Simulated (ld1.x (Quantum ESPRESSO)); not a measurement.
**Terbium: generating and testing a TM potential**

Task: generate the file, and judge it by its errors in other configurations, its logarithmic derivatives, its ghosts and its cutoff.

Program: ld1.x (Quantum ESPRESSO) 7.5. Reference atom: PBE, scalar-relativistic, spherical and spin-unpolarised. All values are calculated.

## (1) The atom and the settings

The settings as typed:

| Quantity | Value |
| --- | --- |
| element | terbium (Tb, Z = 65) |
| type | norm-conserving Troullier–Martins (Kleinman–Bylander form) |
| frozen core | [Xe] |
| valence charge | 11 |
| reference configuration | 4f9 5d0 6s2 6p0 |
| partial waves | 6s (bound): rc 2.60 bohr; 6p (bound, empty): rc 4.20 bohr; 5d (bound, empty): rc 3.50 bohr; 4f (bound): rc 0.95 bohr |
| local potential | all-electron potential smoothed inside 2.70 bohr (lloc = -1) |
| core correction | Bessel-smoothed model core inside 0.55 bohr |

The outer shells as boxes (Hund's rule for the drawing; the calculation is spin-unpolarised):

```
[Xe] core
4f [↑↓][↑↓][↑ ][↑ ][↑ ][↑ ][↑ ]
5d [  ][  ][  ][  ][  ]
6s [↑↓]
6p [  ][  ][  ]
```

The nodes and maxima of the atom's own shells, from an earlier all-electron run, set the scale for the radii.

All-electron outer shells of the reference configuration (PBE, scalar-relativistic, ld1.x):

| shell | level (eV) | outermost node (bohr) | outermost maximum (bohr) |
| --- | --- | --- | --- |
| 5s | -47.48 | 0.64 | 1.18 |
| 5p | -24.83 | 0.69 | 1.35 |
| 6s | -3.70 | 1.60 | 3.54 |
| 4f | -3.03 | – | 0.56 |
| 5d | -1.30 | 0.78 | 2.12 |
| 6p | -1.17 | 1.96 | 4.83 |

## (2) The generation run

Tb.in reads:

```
 &input
   title='Tb', zed=65., rel=1, dft='PBE', iswitch=3,
   config='[Xe] 4f9 5d0 6s2 6p0',
   nld=4, rlderiv=4.55, eminld=-2.0, emaxld=5.0, deld=0.02
 /
 &inputp
   pseudotype=2, tm=.true., lloc=-1, rcloc=2.70,
   nlcc=.true., new_core_ps=.true., rcore=0.55,
   file_pseudopw='Tb.UPF', file_wfcaegen='ae.wfc', file_wfcncgen='nc.wfc', file_beta='beta', file_chi='chi'
 /
4
6S  1  0   2.00   0.00  2.60  2.60  0.0
6P  2  1   0.00   0.00  4.20  4.20  0.0
5D  3  2   0.00   0.00  3.50  3.50  0.0
4F  4  3   9.00   0.00  0.95  0.95  0.0
 &test
   configts(1)='4f9 5d0 6s2 6p0'
 /
```

Command:

```bash
ld1.x < Tb.in > Tb.out
```

The output, Tb.out (without the banner and most projector matrices):

```text
     Program LD1 v.7.5
     --------------------------- All-electron run ----------------------------

     Tb
     scalar relativistic calculation

     atomic number is 65.00
     dft =PBE   lsd =0 sic =0 latt =0  beta=0.20 tr2=1.0E-14
     Exchange-correlation= PBE
                           (   1   4   3   4   0   0   0)
     mesh =1263 r(mesh) =  99.54529 a.u. xmin = -7.00 dx = 0.01250
     1 Ry =  13.60569312 eV, c = 137.03599908

     n l     nl                  e(Ry)          e(Ha)          e(eV)
     1 0     1S 1( 2.00)     -3811.8057     -1905.9029    -51862.2592
     2 0     2S 1( 2.00)      -631.8709      -315.9354     -8597.0414
     2 1     2P 1( 6.00)      -561.4285      -280.7143     -7638.6239
     3 0     3S 1( 2.00)      -140.1452       -70.0726     -1906.7726
     3 1     3P 1( 6.00)      -118.4253       -59.2126     -1611.2582
     4 0     4S 1( 2.00)       -27.7556       -13.8778      -377.6348
     4 1     4P 1( 6.00)       -20.6065       -10.3033      -280.3658
     3 2     3D 1(10.00)       -90.1443       -45.0722     -1226.4764
     5 0     5S 1( 2.00)        -3.4900        -1.7450       -47.4834
     5 1     5P 1( 6.00)        -1.8249        -0.9125       -24.8292
     4 2     4D 1(10.00)       -10.7983        -5.3992      -146.9188
     4 3     4F 1( 9.00)        -0.2226        -0.1113        -3.0293
     5 2     5D 1( 0.00)        -0.0956        -0.0478        -1.3001
     6 0     6S 1( 2.00)        -0.2723        -0.1361        -3.7045
     6 1     6P 1( 0.00)        -0.0861        -0.0431        -1.1719

     final scf error:  8.7E-15 reached in  29 iterations

     Etot =  -23417.890058 Ry,  -11708.945029 Ha, -318616.625721 eV

     Ekin =   25206.987023 Ry,   12603.493512 Ha,  342958.529993 eV
     Encl =  -57232.422066 Ry,  -28616.211033 Ha, -778686.771317 eV
     Eh   =    9119.289929 Ry,    4559.644965 Ha,  124074.260276 eV
     Exc  =    -511.744945 Ry,    -255.872472 Ha,   -6962.644673 eV

     normalization and overlap integrals

     s(1S/1S) =  1.000000  <r> =   0.0215  <r2> =    0.0006  r(max) =   0.0136
     s(2S/2S) =  1.000000  <r> =   0.0915  <r2> =    0.0099  r(max) =   0.0772
     s(2P/2P) =  1.000000  <r> =   0.0809  <r2> =    0.0080  r(max) =   0.0632
     s(3S/3S) =  1.000000  <r> =   0.2393  <r2> =    0.0655  r(max) =   0.2205
     s(3P/3P) =  1.000000  <r> =   0.2381  <r2> =    0.0657  r(max) =   0.2150
     s(4S/4S) =  1.000000  <r> =   0.5414  <r2> =    0.3309  r(max) =   0.5031
     s(4P/4P) =  1.000000  <r> =   0.5736  <r2> =    0.3743  r(max) =   0.5289
     s(3D/3D) =  1.000000  <r> =   0.2165  <r2> =    0.0551  r(max) =   0.1761
     s(5S/5S) =  1.000000  <r> =   1.3267  <r2> =    1.9829  r(max) =   1.1772
     s(5P/5P) =  1.000000  <r> =   1.5733  <r2> =    2.8232  r(max) =   1.3507
     s(4D/4D) =  1.000000  <r> =   0.6238  <r2> =    0.4517  r(max) =   0.5491
     s(4F/4F) =  1.000000  <r> =   0.9101  <r2> =    1.1651  r(max) =   0.5561
     s(5D/5D) =  1.000000  <r> =   3.4626  <r2> =   15.4701  r(max) =   2.1183
     s(6S/6S) =  1.000000  <r> =   4.1636  <r2> =   19.7612  r(max) =   3.5364
     s(6P/6P) =  1.000000  <r> =   5.9742  <r2> =   41.2636  r(max) =   4.8337

     ------------------------ End of All-electron run ------------------------

     --------------------- Generating NC pseudopotential ---------------------

      Generating local potential from pseudized AE potential:
      Matching radius rcloc =   2.7000

      Local pseudo, rcloc= 2.720 Estimated cut-off energy=     3.37 Ry

      Computing core charge for nlcc:

       r > 0.56 : true rho core
      Core charge pseudized with two Bessel functions
      Integrated core pseudo-charge :  30.86

      Wfc   6S  rcut= 2.587  Using Troullier-Martins method

      Wfc   6P  rcut= 4.160  Using Troullier-Martins method

      Wfc   5D  rcut= 3.492  Using Troullier-Martins method

      Wfc   4F  rcut= 0.952  Using Troullier-Martins method

     ------------------- End of pseudopotential generation -------------------

     [... the all-electron block is printed once more ...]


     Computing logarithmic derivative in   4.56940
     Computing logarithmic derivative in   4.56940
     Computing the partial wave expansion
     R is outside the sphere for l=    0 j= 0.00
     R is outside the sphere for l=    1 j= 0.00
     R is outside the sphere for l=    2 j= 0.00
     R is outside the sphere for l=    3 j= 0.00

     ---------------------- Testing the pseudopotential ----------------------

     Tb
     scalar relativistic calculation

     atomic number is 65.00   valence charge is 11.00
     dft =PBE   lsd =0 sic =0 latt =0  beta=0.20 tr2=1.0E-14
     mesh =1263 r(mesh) =  99.54529 xmin = -7.00 dx = 0.01250

     n l     nl             e AE (Ry)        e PS (Ry)    De AE-PS (Ry)
     4 3     4F   1( 9.00)       -0.22265       -0.22253       -0.00012
     3 2     5D   1( 0.00)       -0.09556       -0.09556       -0.00000
     1 0     6S   1( 2.00)       -0.27228       -0.27228       -0.00000
     2 1     6P   1( 0.00)       -0.08613       -0.08613       -0.00000

     eps = 3.3E-15  iter = 17

     Etot =  -23417.890058 Ry,  -11708.945029 Ha, -318616.625721 eV
     Etotps =  -185.295030 Ry,     -92.647515 Ha,   -2521.067318 eV

     Ekin =     307.390740 Ry,     153.695370 Ha,    4182.264081 eV
     Encl =    -201.237616 Ry,    -100.618808 Ha,   -2737.977243 eV
     Ehrt =      94.640581 Ry,      47.320290 Ha,    1287.650699 eV
     Ecxc =    -119.987389 Ry,     -59.993695 Ha,   -1632.511594 eV
     (Ecc =     -89.517167 Ry,     -44.758584 Ha,   -1217.943110 eV)
     Epseu=    -266.101347 Ry,    -133.050673 Ha,   -3620.493261 eV

     ---------------------- End of pseudopotential test ----------------------
```

It took 3.1 s on 1 thread of AMD EPYC 9R45, shared host. This counts the later configuration tests of the new file too.

All-electron and pseudo partial waves u(r) = r·R(r), from the program's wave files:

| r (bohr) | 6s AE | 6s PS |
| --- | --- | --- |
| 0.210 | -0.0853 | 0.0396 |
| 0.420 | 0.1500 | 0.0752 |
| 0.630 | -0.0039 | 0.1033 |
| 0.840 | -0.1920 | 0.1226 |
| 1.050 | -0.2466 | 0.1352 |
| 1.260 | -0.1920 | 0.1458 |
| 1.470 | -0.0812 | 0.1609 |
| 1.680 | 0.0468 | 0.1871 |
| 1.890 | 0.1695 | 0.2304 |
| 2.100 | 0.2761 | 0.2923 |
| 2.310 | 0.3632 | 0.3647 |
| 2.520 | 0.4307 | 0.4307 |
| 2.730 | 0.4805 | 0.4805 |
| 2.940 | 0.5150 | 0.5150 |
| 3.150 | 0.5367 | 0.5367 |
| 3.360 | 0.5478 | 0.5478 |
| 3.570 | 0.5499 | 0.5499 |
| 3.780 | 0.5446 | 0.5446 |
| 3.990 | 0.5332 | 0.5332 |
| 4.200 | 0.5171 | 0.5171 |
| 4.410 | 0.4972 | 0.4972 |
| 4.620 | 0.4746 | 0.4746 |
| 4.830 | 0.4501 | 0.4501 |
| 5.040 | 0.4245 | 0.4245 |
| 5.250 | 0.3985 | 0.3985 |
| 5.460 | 0.3725 | 0.3725 |

(Continued in part 2 of 2.)
